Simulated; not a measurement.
# Al5BAs6: properties of a relaxed candidate, part 2 of 2

The task, for Al5BAs6: get the carriers' masses and see how the gap depends on the functional.

DFT PBE, scalar-relativistic, plane waves, PAW. Earlier steps stand in the parts before.

## Step 4: Level of theory: r2SCAN

input.yaml reads:

```yaml
crystal:
  lattice:
    - [6.8129525348, 2.89e-08, 0.0]
    - [-3.4064762924, 5.9001899555, 0.0]
    - [0.0, 0.0, 6.4691813]
  atoms:
    - { symbol: Al, position: [0.6666666667, 0.3333333333, 0.001923] }
    - { symbol: Al, position: [0.3333333333, 0.6666666667, 0.001923] }
    - { symbol: Al, position: [0.0, 0.319914, 0.500528] }
    - { symbol: Al, position: [0.680086, 0.680086, 0.500528] }
    - { symbol: Al, position: [0.319914, 0.0, 0.500528] }
    - { symbol: B, position: [0.0, 0.0, 0.998471] }
    - { symbol: As, position: [0.6666666667, 0.3333333333, 0.383993] }
    - { symbol: As, position: [0.3333333333, 0.6666666667, 0.383993] }
    - { symbol: As, position: [0.0, 0.0, 0.328109] }
    - { symbol: As, position: [0.0, 0.294254, 0.885335] }
    - { symbol: As, position: [0.705746, 0.705746, 0.885335] }
    - { symbol: As, position: [0.294254, 0.0, 0.885335] }
basis:
  ecutwfc: 500
kpoints:
  mp_grid: { grid: [6, 6, 4] }
  band_path:
    path:
      - [[0.0, 0.0, 0.0], [0.5, 0.0, 0.0], [0.33333333, 0.33333333, 0.0], [0.0, 0.0, 0.0], [0.0, 0.0, 0.5], [0.5, 0.0, 0.5], [0.33333333, 0.33333333, 0.5], [0.0, 0.0, 0.5]]
      - [[0.5, 0.0, 0.5], [0.5, 0.0, 0.0]]
      - [[0.33333333, 0.33333333, 0.5], [0.33333333, 0.33333333, 0.0], [0.33333333, 0.33333333, -0.5]]
    npoints: 10
hamiltonian:
  xc: r2scan
scf:
  occupations: { method: gaussian, width: 0.02 }
  n_extra_bands: 30
output:
  forces: true
  stress: true
  eigenvalues: true
  populations: true
  dos: { projected: true, de: 0.02, nscf_kmesh: { grid: [9, 9, 6] } }
  bader: false
  write_density: true
  write_potential: true
  elf: true
  volumetric_format: npy
```

The run is started by

```bash
dft run input.yaml --threads 4 --pin off --max-ram 8192MiB --backend cpu --events-out ev --progress --plain --runs-dir out
```

The log of the run:

```text
Warning: RAYON_NUM_THREADS=4 ignored (pool sized by the plan → 4); use --threads N
scf.n_extra_bands = 30 over 54 filled bands (N_el = 108.0): the run solves 84 bands
Engine: dft, x86_64-unknown-linux-gnu
Pseudopotentials: kind: paw
Pseudopotential: Al, paw, valence charge 3, recommended cutoff 500 eV (meta_gga), Al.paw
Pseudopotential: B, paw, valence charge 3, recommended cutoff 500 eV (meta_gga), B.paw
Pseudopotential: As, paw, valence charge 15, recommended cutoff 500 eV (meta_gga), As.paw
Functional definition: r2SCAN
  parameter k0 = 0.174
  parameter k1 = 0.065
  parameter a1 = 4.9479
  exchange = r2scan_x(k0 = k0, k1 = k1, a1 = a1)
  correlation = r2scan_c
Crystal: 12 atoms, lattice volume = 260.046 Å³
Basis set: ecut = 500 eV, 6599 PW (Γ), exchange–correlation on 200×200×192 points (64 copies of the dense FFT grid, shifted against one another)
Bands: 84, of which v1, the nominal top of the filled ones, is band 54 counted from 1 (53 counted from 0)
Symmetry: 6 space group operations
Space group: P31m (ITA 157), of the structure as read, at distance tolerance 6.4e-5 Å
k-points: 24 of 144 (time reversal used)
Non-local potential: Al, projectors of the file, l = 0: 2, l = 1: 2, l = 2: 1
Non-local potential: B, projectors of the file, l = 0: 2, l = 1: 2, l = 2: 1
Non-local potential: As, projectors of the file, l = 0: 2, l = 1: 2, l = 2: 3, l = 3: 1
PAW form: soft (Blöchl's): semilocal exchange-correlation on the pseudo side does not see the compensation charge
PAW frozen core: Al, regenerated for the run's functional (the file was generated under x = pbe(κ = 0.804, μ = 0.2195149727645171), c = pbe(β = 0.06672455060314922))
PAW frozen core: B, regenerated for the run's functional (the file was generated under x = pbe(κ = 0.804, μ = 0.2195149727645171), c = pbe(β = 0.06672455060314922))
PAW frozen core: As, regenerated for the run's functional (the file was generated under x = pbe(κ = 0.804, μ = 0.2195149727645171), c = pbe(β = 0.06672455060314922))
PAW one-centre angular grid: Al, 302 points (default); XC on 160 Gauss nodes
PAW one-centre angular grid: B, 302 points (default); XC on 160 Gauss nodes
PAW one-centre angular grid: As, 590 points (default); XC on 160 Gauss nodes
Initial density: superposition of atomic densities (neutral atoms: chi_scale 0, normalization atom), corrected by the library's trained network
Initial wavefunctions: pseudopotential atomic-orbital guess
Functional: x = r2scan, c = r2scan; τ floored in thin density (d = 2e-4 eV/Å³)
SCF iter   1: F=—  HF=-32051.483983 eV  |F-HF|=—  |Δ(HF+E_count)|=         —  Δρ=3.98e-3  dr2=7.67e-2  dr2_τ=1.02e-1  ethr=1.77e-3  ⟨swp⟩=6.0  Hψ=8574  notcnv=0  defer=194
preconditioner: auto → Resta (q_TF=auto, 2.357 Å⁻¹)  ε∞=2.9  [insulator: Δε(μ)=1.510 eV  Ē_g=11.529 eV  σ=0.020 eV  W_gap=1.00  n_scr=70 (ndim 8)  ℏωp=16.0 eV  f_vac=0.015  D(μ)=0.00/eV (n_scr^D=0)  ε∞_Penn≈2.9]
SCF iter   2: F=—  HF=-32051.601221 eV  |F-HF|=—  |Δ(HF+E_count)|=   1.17e-1  Δρ=2.16e-3  dr2=1.73e-2  dr2_τ=2.19e-4  ethr=7.10e-5  ⟨swp⟩=3.0  Hψ=3872  notcnv=0  defer=556
SCF iter   3: F=—  HF=-32051.598850 eV  |F-HF|=—  |Δ(HF+E_count)|=   2.37e-3  Δρ=9.99e-4  dr2=2.94e-3  dr2_τ=4.09e-5  ethr=1.60e-5  ⟨swp⟩=2.9  Hψ=2845  notcnv=0  defer=556
SCF iter   4: F=—  HF=-32051.598831 eV  |F-HF|=—  |Δ(HF+E_count)|=   1.89e-5  Δρ=2.63e-4  dr2=1.30e-4  dr2_τ=2.94e-6  ethr=2.73e-6  ⟨swp⟩=2.0  Hψ=2180  notcnv=0  defer=556
SCF iter   5: F=—  HF=-32051.598882 eV  |F-HF|=—  |Δ(HF+E_count)|=   5.11e-5  Δρ=4.37e-5  dr2=5.46e-6  dr2_τ=7.24e-8  ethr=1.20e-7  ⟨swp⟩=2.0  Hψ=2002  notcnv=0  defer=556
SCF iter   6: F=—  HF=-32051.598901 eV  |F-HF|=—  |Δ(HF+E_count)|=   1.86e-5  Δρ=9.36e-6  dr2=3.68e-7  dr2_τ=6.14e-9  ethr=5.05e-9  ⟨swp⟩=2.0  Hψ=2396  notcnv=0  defer=556
SCF iter   7: F=-32051.598901 eV  HF=-32051.598901 eV  |F-HF|=5.99e-8  |Δ(HF+E_count)|=   1.72e-7  Δρ=3.47e-6  dr2=6.44e-8  dr2_τ=1.86e-9  ethr=9.26e-11  ⟨swp⟩=16.2  Hψ=16062  notcnv=0
SCF 1 converged in 7 iterations: F = -32051.598901 eV  dr2 = 6.44e-8
NSCF: frozen V_eff on 103 k-points
NSCF: frozen V_eff on 62 k-points
SCF converged after 7 iterations
Free energy (F): -32051.598901 eV
Harris-Foulkes:  -32051.598901 eV  (|F-HF|=5.99e-8)
Internal energy: -32051.598901 eV  (E = F + TS)
E sigma→0 (E₀):  -32051.598901 eV
Fermi energy:    7.408137 eV
--- Per-component energies (eV) ---
  E_band       = -1655.126970
  E_kinetic    = 778.987159
  E_local      = -12676.897908  (includes V_loc(G=0)·N_el)
  E_nonlocal   = -3958.974187
  E_hartree    = 6786.621454
  E_xc         = -658.977585
  E_vxc        = -700.174898  (∫ρ·V_xc dr)
  E_paw        = -13535.004417  (= ΣΔE_a)
  E_vpaw       = 1294.796596  (= ΣTr[D̂ρ^β])
  E_aug_tail   = -0.000041  (compensation charges beyond the density's cutoff)
  E_vtau       = 33.891161  (kinetic-family band-sum trace: ∫τ·v_τ [+ j·A + Jᵃ·Aᵃ] dr)
  E_ewald      = -8778.289947
  E_core_change = -9.063429  (= ΣΔE_core)
  E_smearing   = -0.000000  (= −TS)
  E_closure    = 0.000000  (closes the sum)
  Σ components = -32051.598901   (vs F -32051.598901, Δ=0.00e0)
--- Forces (eV/Å), atoms counted from 1 ---
  atom   1  Al    -0.00000000     0.00000000     0.05011426
  atom   2  Al     0.00000000     0.00000000     0.05011426
  atom   3  Al    -0.00749549     0.01298257    -0.03222378
  atom   4  Al    -0.00749549    -0.01298257    -0.03222378
  atom   5  Al     0.01499098     0.00000000    -0.03222378
  atom   6  B      0.00000000     0.00000000     0.00258911
  atom   7  As    -0.00000000     0.00000000    -0.01240131
  atom   8  As     0.00000000     0.00000000    -0.01240131
  atom   9  As     0.00000000     0.00000000     0.16507316
  atom  10  As    -0.05085217     0.08807854    -0.04879079
  atom  11  As    -0.05085217    -0.08807854    -0.04879079
  atom  12  As     0.10170434     0.00000000    -0.04879079
  max |Σ_I F_I| component: 4.45e-5 eV/Å
--- Stress (GPa, compression-positive) ---
       -1.864324      -0.000000      -0.000000
       -0.000000      -1.864324      -0.000000
       -0.000000      -0.000000      -1.789940
  P = ⅓ Tr σ = -1.8395 GPa (-18.395 kbar)
--- Band table (eV; the first three rows and the last of 24) ---
  k-point 0: bands = ["-28.9175", "-28.9140", "-28.9140", "-28.9049", "-28.9049", "-28.9032", "-28.9014", "-28.9008", "-28.9008", "-28.8865", "-28.8861", "-28.8861", "-28.8856", "-28.8855", "-28.8855", "-28.7426", "-28.7293", "-28.7293", "-28.7008", "-28.7008", "-28.5183", "-28.5174", "-28.5116", "-28.5116", "-28.5114", "-28.5114", "-28.4996", "-28.4996", "-28.4992", "-28.4992", "-6.3946", "-4.6916", "-4.1828", "-4.1073", "-4.1073", "-3.9709", "-0.3016", "0.5938", "1.6086", "1.6086", "1.9848", "2.0769", "2.0769", "3.2103", "3.5915", "3.5915", "3.8785", "3.8785", "3.9542", "5.4887", "5.4887", "6.4357", "6.6553", "6.6553", "8.3890", "8.9846", "8.9846", "9.3159", "10.3986", "10.3986", "10.7866", "12.4103", "12.4103", "12.4191", "12.6280", "12.8938", "12.8938", "13.0169", "13.6461", "13.6740", "13.6740", "13.7633", "13.7633", "14.1749", "14.2555", "14.2555", "14.4205", "14.6349", "14.6349", "15.6291", "15.6402", "15.6402", "15.8512", "16.1371"]
  k-point 1: bands = ["-28.9175", "-28.9140", "-28.9140", "-28.9049", "-28.9049", "-28.9032", "-28.9014", "-28.9008", "-28.9008", "-28.8865", "-28.8861", "-28.8861", "-28.8856", "-28.8855", "-28.8855", "-28.7426", "-28.7293", "-28.7293", "-28.7008", "-28.7008", "-28.5183", "-28.5174", "-28.5116", "-28.5116", "-28.5114", "-28.5114", "-28.4996", "-28.4996", "-28.4992", "-28.4992", "-6.2494", "-5.0024", "-4.1546", "-4.0879", "-4.0879", "-3.9538", "-0.3598", "1.1051", "1.2420", "1.2420", "1.6024", "2.2265", "2.2265", "3.4358", "3.4358", "3.7103", "4.4182", "4.4182", "4.6883", "4.9699", "5.6192", "5.6192", "6.4526", "6.4526", "8.6350", "9.7080", "9.7080", "9.9078", "10.3405", "10.5373", "10.5373", "11.0464", "11.0464", "11.1711", "11.5271", "12.1135", "12.1135", "13.1112", "13.5080", "13.5080", "13.5381", "13.7596", "13.7596", "14.8627", "14.8627", "14.9970", "14.9970", "15.1659", "15.3229", "15.4329", "15.4329", "15.7051", "15.7935", "15.7935"]
  k-point 2: bands = ["-28.9175", "-28.9140", "-28.9140", "-28.9049", "-28.9049", "-28.9032", "-28.9014", "-28.9008", "-28.9008", "-28.8865", "-28.8861", "-28.8861", "-28.8856", "-28.8855", "-28.8855", "-28.7426", "-28.7293", "-28.7293", "-28.7008", "-28.7008", "-28.5183", "-28.5174", "-28.5116", "-28.5116", "-28.5114", "-28.5114", "-28.4996", "-28.4996", "-28.4992", "-28.4992", "-6.0060", "-5.3904", "-4.1256", "-4.0681", "-4.0681", "-3.9364", "-0.5029", "0.9725", "0.9725", "1.3319", "2.4299", "2.5449", "2.5449", "2.9640", "2.9640", "3.0372", "4.4125", "5.1566", "5.1566", "5.4341", "5.8426", "5.8426", "6.1617", "6.1617", "8.7138", "9.2689", "9.6863", "9.6863", "9.9659", "9.9722", "10.6732", "10.6732", "11.5553", "11.5553", "11.7162", "11.7162", "11.9572", "11.9572", "12.9745", "13.1624", "13.7339", "13.8628", "13.8628", "14.0430", "14.6464", "14.6464", "14.8876", "14.8876", "15.1531", "15.2506", "15.2506", "15.3423", "16.5931", "16.5931"]
  k-point 23: bands = ["-28.9180", "-28.9138", "-28.9138", "-28.9053", "-28.9053", "-28.9030", "-28.9009", "-28.9009", "-28.9009", "-28.8865", "-28.8861", "-28.8861", "-28.8855", "-28.8855", "-28.8855", "-28.7426", "-28.7293", "-28.7293", "-28.7008", "-28.7008", "-28.5179", "-28.5179", "-28.5120", "-28.5115", "-28.5115", "-28.5110", "-28.5000", "-28.4994", "-28.4994", "-28.4989", "-5.7876", "-4.8716", "-4.8716", "-4.3584", "-4.1201", "-4.1201", "0.0487", "1.1780", "1.1780", "1.9628", "2.2424", "2.2424", "2.5536", "3.1723", "3.1723", "4.2049", "4.2049", "4.7213", "5.1099", "5.3081", "5.3081", "5.5982", "5.5982", "5.7010", "8.6255", "8.9612", "8.9612", "9.3252", "9.6164", "9.6164", "10.1304", "10.7348", "10.7348", "11.7193", "11.7193", "12.1550", "12.3337", "12.3337", "12.5633", "13.5724", "13.8960", "13.8960", "14.6317", "14.6317", "15.3271", "15.4202", "15.4334", "15.4334", "15.7783", "15.7783", "15.8432", "16.0342", "16.3065", "16.3065"]
--- Löwdin populations: 12 sites ---
  site symbol       q [e]
     0     Al      2.5790
     1     Al      2.5790
     2     Al      2.5723
     3     Al      2.5723
     4     Al      2.5723
     5      B      3.3614
     6     As     15.4164
     7     As     15.4164
     8     As     15.1659
     9     As     15.1465
    10     As     15.1465
    11     As     15.1465
  spilling = 0.003010 (of n_electrons = 108.000000)
```

Wall time 75 s (4 threads of Intel Xeon Platinum 8375C at 2.90GHz (Ice Lake), shared host); peak memory 2.4 GiB.

By site:

| atom | Löwdin electrons |
| --- | --- |
| Al1 | 2.58 |
| Al2 | 2.58 |
| Al3 | 2.57 |
| Al4 | 2.57 |
| Al5 | 2.57 |
| B6 | 3.36 |
| As7 | 15.42 |
| As8 | 15.42 |
| As9 | 15.17 |
| As10 | 15.15 |
| As11 | 15.15 |
| As12 | 15.15 |

The Löwdin counts miss 0.33 of the 108 electrons, which the atomic orbitals do not span, so they are no charges.

From bands.tsv, the levels nearest the gap at the path's corners, in eV from the valence-band top:

```
point  band 51  band 52  band 53  band 54  band 55  band 56  band 57  band 58
    Γ    -1.17    -0.22     0.00     0.00     1.73     2.33     2.33     2.66
    M    -1.22    -1.10    -1.08    -0.92     1.83     3.11     3.34     3.52
    K    -1.47    -0.91    -0.91    -0.68     1.90     2.28     2.28     3.36
    Γ    -1.17    -0.22     0.00     0.00     1.73     2.33     2.33     2.66
    A    -0.81    -0.81    -0.49    -0.49     2.06     2.61     3.03     3.03
    L    -1.77    -1.67    -1.61    -1.59     1.99     2.21     2.84     3.25
    H    -1.60    -1.42    -1.42    -1.40     1.79     2.52     2.52     2.62
    A    -0.81    -0.81    -0.49    -0.49     2.06     2.61     3.03     3.03
    L    -1.77    -1.67    -1.61    -1.59     1.99     2.21     2.84     3.25
    M    -1.22    -1.10    -1.08    -0.92     1.83     3.11     3.34     3.52
    H    -1.60    -1.42    -1.42    -1.40     1.79     2.52     2.52     2.62
    K    -1.47    -0.91    -0.91    -0.68     1.90     2.28     2.28     3.36
   H2    -1.60    -1.42    -1.42    -1.40     1.79     2.52     2.52     2.62
```

Highest filled and lowest empty level along the path:

```
distance (1/Å)  highest filled (eV)  lowest empty (eV)
          0.00                 0.00               1.73
          0.21                -0.19               2.42
          0.43                -0.75               2.12
          0.59                -0.91               1.84
          0.72                -0.78               1.92
          0.84                -0.68               1.90
          1.09                -0.43               2.39
          1.33                -0.06               2.07
          1.55                -0.04               1.80
          1.75                -0.28               2.04
          1.94                -0.49               2.06
          2.15                -0.73               2.31
          2.37                -1.37               2.17
          2.53                -1.57               1.99
          2.66                -1.46               1.92
          2.78                -1.40               1.79
          3.03                -1.01               2.27
          3.27                -0.57               2.19
          3.44                -1.50               1.93
          3.64                -0.95               1.94
          3.83                -0.93               1.84
          3.98                -1.25               1.56
          4.17                -0.86               1.60
          4.37                -0.68               1.90
          4.56                -0.86               1.94
          4.75                -1.26               1.99
```

Counts of states by energy window (eV from the valence-band top), total and by projection:

```
from  to  total  Al 3s  Al 3p  B 2p  As 4s  As 4p
  -7  -6   1.93   0.21   0.17  0.01   0.14   0.95
  -6  -5   5.70   1.72   0.38  0.22   0.17   3.16
  -5  -4   3.68   0.59   0.46  0.29   0.23   2.05
  -4  -3   5.71   0.40   1.13  0.61   0.16   3.35
  -3  -2   7.27   0.30   1.69  0.42   0.15   4.64
  -2  -1   8.91   0.18   2.08  0.27   0.08   6.19
  -1   0   2.73   0.01   0.45  0.07   0.01   2.14
   0   1   0.00   0.00   0.00  0.00   0.00   0.00
   1   2   0.45   0.05   0.16  0.02   0.06   0.06
   2   3   5.23   0.83   1.82  0.32   0.66   0.75
   3   4   7.47   1.19   2.58  0.47   0.71   1.35
   4   5   8.05   1.05   2.91  0.49   0.39   1.72
   5   6   7.66   0.70   2.97  0.35   0.32   1.61
   6   7   6.73   0.41   2.40  0.27   0.25   1.29
```

Below -7 eV lie 72 or so more states.

Density in a lattice plane of the grid's cell (edges 6.81 and 6.47 Å, at 0.000 of the third edge), which holds Al and B and As.

Values in e/Å³, 12 rows by 12 columns:
```
 0.52  0.57  0.86 13.55 15.04  0.83  0.16  0.05  0.03  0.06  0.18  0.44
 0.19  0.23  0.60  8.71  9.64  0.65  0.12  0.03  0.03  0.05  0.10  0.17
 0.05  0.08  0.26  0.71  0.75  0.29  0.07  0.02  0.02  0.03  0.05  0.06
 0.03  0.05  0.14  0.33  0.37  0.18  0.06  0.02  0.02  0.02  0.03  0.03
 0.07  0.09  0.14  0.16  0.13  0.13  0.07  0.03  0.02  0.03  0.05  0.07
 0.32  0.29  0.27  0.10  0.06  0.12  0.12  0.05  0.03  0.05  0.13  0.26
 4.39  1.09  0.47  0.21  0.09  0.17  0.13  0.06  0.03  0.07  0.26  1.02
33.66  4.19  0.46  0.19  0.12  0.11  0.08  0.04  0.03  0.07  0.32  4.15
 6.65  1.26  0.25  0.08  0.05  0.05  0.04  0.03  0.02  0.04  0.21  1.25
 0.73  0.42  0.14  0.06  0.05  0.04  0.03  0.02  0.01  0.03  0.11  0.42
 0.69  0.45  0.21  0.18  0.18  0.12  0.06  0.03  0.02  0.03  0.11  0.41
 0.21  0.67  0.54  0.92  0.97  0.37  0.12  0.04  0.03  0.05  0.18  0.53
```
Columns run along the first of these edges and rows up along the second, over one cell in 12 and 12 even steps from the bottom left corner. Atoms in the plane (fractional): Al at (0.32, 0.50), B at (0.00, 1.00), As at (0.00, 0.33), As at (0.29, 0.89).

ELF in the same plane.

Ten even steps from '0' (0.01) to '9' (0.93):
```
138986323566520000013552
458874121466420000012455
335665323565310000001233
112567666765200000000011
001368999874100000000000
000268999963100000000000
001236776532100000000000
233453100012210000012233
556886001002210000135555
567899300023310000246765
236899720133210000257763
214788732222100000256641
125776411110000000146652
666653100000000000025666
987521000000000000013578
987522233321000000002478
236665556665310000012443
017987666776420000013530
```
Columns run along the first of these edges and rows up along the second, over one cell in 24 and 18 even steps from the bottom left corner. Atoms in the plane (fractional): Al at (0.32, 0.50), B at (0.00, 1.00), As at (0.00, 0.33), As at (0.29, 0.89).

Both are smooth fields of the valence electrons: close to the nuclei they are not physical.

Outside the cores ELF peaks at 0.93 on the Al–As line, 1.1 Å from Al; 0.90 on the B–As line, 0.9 Å from B.

## Step 5: Changed: dr2_threshold 1.0e-11, preconditioner none, scf.algorithm direct_min

Edit input.yaml of step 4 so:

```diff
@@ -22,8 +22,2 @@
   mp_grid: { grid: [6, 6, 4] }
-  band_path:
-    path:
-      - [[0.0, 0.0, 0.0], [0.5, 0.0, 0.0], [0.33333333, 0.33333333, 0.0], [0.0, 0.0, 0.0], [0.0, 0.0, 0.5], [0.5, 0.0, 0.5], [0.33333333, 0.33333333, 0.5], [0.0, 0.0, 0.5]]
-      - [[0.5, 0.0, 0.5], [0.5, 0.0, 0.0]]
-      - [[0.33333333, 0.33333333, 0.5], [0.33333333, 0.33333333, 0.0], [0.33333333, 0.33333333, -0.5]]
-    npoints: 10
 hamiltonian:
@@ -32,13 +26,8 @@
   occupations: { method: gaussian, width: 0.02 }
-  n_extra_bands: 30
+  convergence: { dr2_threshold: 1.0e-11 }
+  mixing: { preconditioner: none }
+  algorithm: direct_min
 output:
   forces: true
+  eigenvalues: true
   stress: true
-  eigenvalues: true
-  populations: true
-  dos: { projected: true, de: 0.02, nscf_kmesh: { grid: [9, 9, 6] } }
-  bader: false
-  write_density: true
-  write_potential: true
-  elf: true
-  volumetric_format: npy
```

The run is started by

```bash
dft run input.yaml --threads 4 --pin off --max-ram 8192MiB --backend cpu --events-out ev --progress --plain --runs-dir out
```

The log of the run, cut to the lines that bear on the results:

```text
Warning: RAYON_NUM_THREADS=4 ignored (pool sized by the plan → 4); use --threads N
[...]
[... 5 set-up lines as earlier in the session ...]
[...]
Crystal: 12 atoms, lattice volume = 260.046 Å³
Basis set: ecut = 500 eV, 6599 PW (Γ), exchange–correlation on 200×200×192 points (64 copies of the dense FFT grid, shifted against one another)
Bands: 66, of which v1, the nominal top of the filled ones, is band 54 counted from 1 (53 counted from 0)
[... 2 set-up lines as earlier in the session ...]
k-points: 24 of 144 (time reversal used)
[...]
Stability not checked: this state was not tested for a lower state beside it, because a direct minimisation reached the state, and no test of it is asked (direct_minimisation; see scf.lower_state_search)
Free energy (F): -32051.598901 eV
[...]
E sigma→0 (E₀):  -32051.598901 eV
Fermi energy:    7.408133 eV
[...]
--- Forces (eV/Å), atoms counted from 1 ---
  atom   1  Al    -0.00000000     0.00000000     0.05014555
  atom   2  Al     0.00000000     0.00000000     0.05014555
  atom   3  Al    -0.00749797     0.01298686    -0.03224789
  atom   4  Al    -0.00749797    -0.01298686    -0.03224789
  atom   5  Al     0.01499593     0.00000000    -0.03224789
  atom   6  B      0.00000000     0.00000000     0.00259706
  atom   7  As    -0.00000000    -0.00000000    -0.01240795
  atom   8  As     0.00000000     0.00000000    -0.01240795
[...]
--- Stress (GPa, compression-positive) ---
       -1.864379      -0.000000      -0.000000
       -0.000000      -1.864379      -0.000000
       -0.000000      -0.000000      -1.790067
  P = ⅓ Tr σ = -1.8396 GPa (-18.396 kbar)
--- Band table (eV; the first three rows and the last of 24) ---
[...]
```

Run time: 85 s. Hardware: 4 threads of Intel Xeon Platinum 8375C at 2.90GHz (Ice Lake), shared host; peak memory 1.9 GiB.

| run | ending | energy change | pressure (GPa) | gap (eV) | force (eV/Å) | cycles | time |
| --- | --- | --- | --- | --- | --- | --- | --- |
| step 4 | converged | 0 | -1.8 | 1.51 | 0.17 | 7 | 75 s |
| variant | converged | 0.0 meV/atom | -1.8 | 1.51 | 0.17 | 11 | 85 s |

Same state: the changed convergence setting, mixing and solver leaves the energy within 0.5 meV/atom.

## Step 6: Comparison of the levels of theory

| level | gap (eV) | pressure (GPa) | CPU time | against the first |
| --- | --- | --- | --- | --- |
| PBE | 1.18 | 0.0 | 3.2 min | × 1 |
| r2SCAN | 1.47 | -1.8 | 4.9 min | × 1.6 |

All at the geometry relaxed with the first.

## Step 7: Results

The summary covers parts 1 to 2.

| quantity | value |
| --- | --- |
| gap over the zone | 1.18 eV, indirect |
| valence top, conduction bottom (fractional k) | (0.000, 0.000, 0.000), (0.333, 0.333, 0.307) |
| hole masses | 0.10 to 1.10 m0 along the directions sampled |
| electron masses | 0.29 to 0.33 m0 along the directions sampled |
| gap (r2SCAN) | 1.47 eV, indirect on the path |

Electron masses come out at 0.29 to 0.33 and hole masses at 0.10 to 1.10 m0. These cover the sampled directions only. The gap runs from 1.18 eV with PBE to 1.47 eV with r2SCAN. At this fixed cell r2SCAN gives -1.8 GPa, so it would relax to a smaller volume.
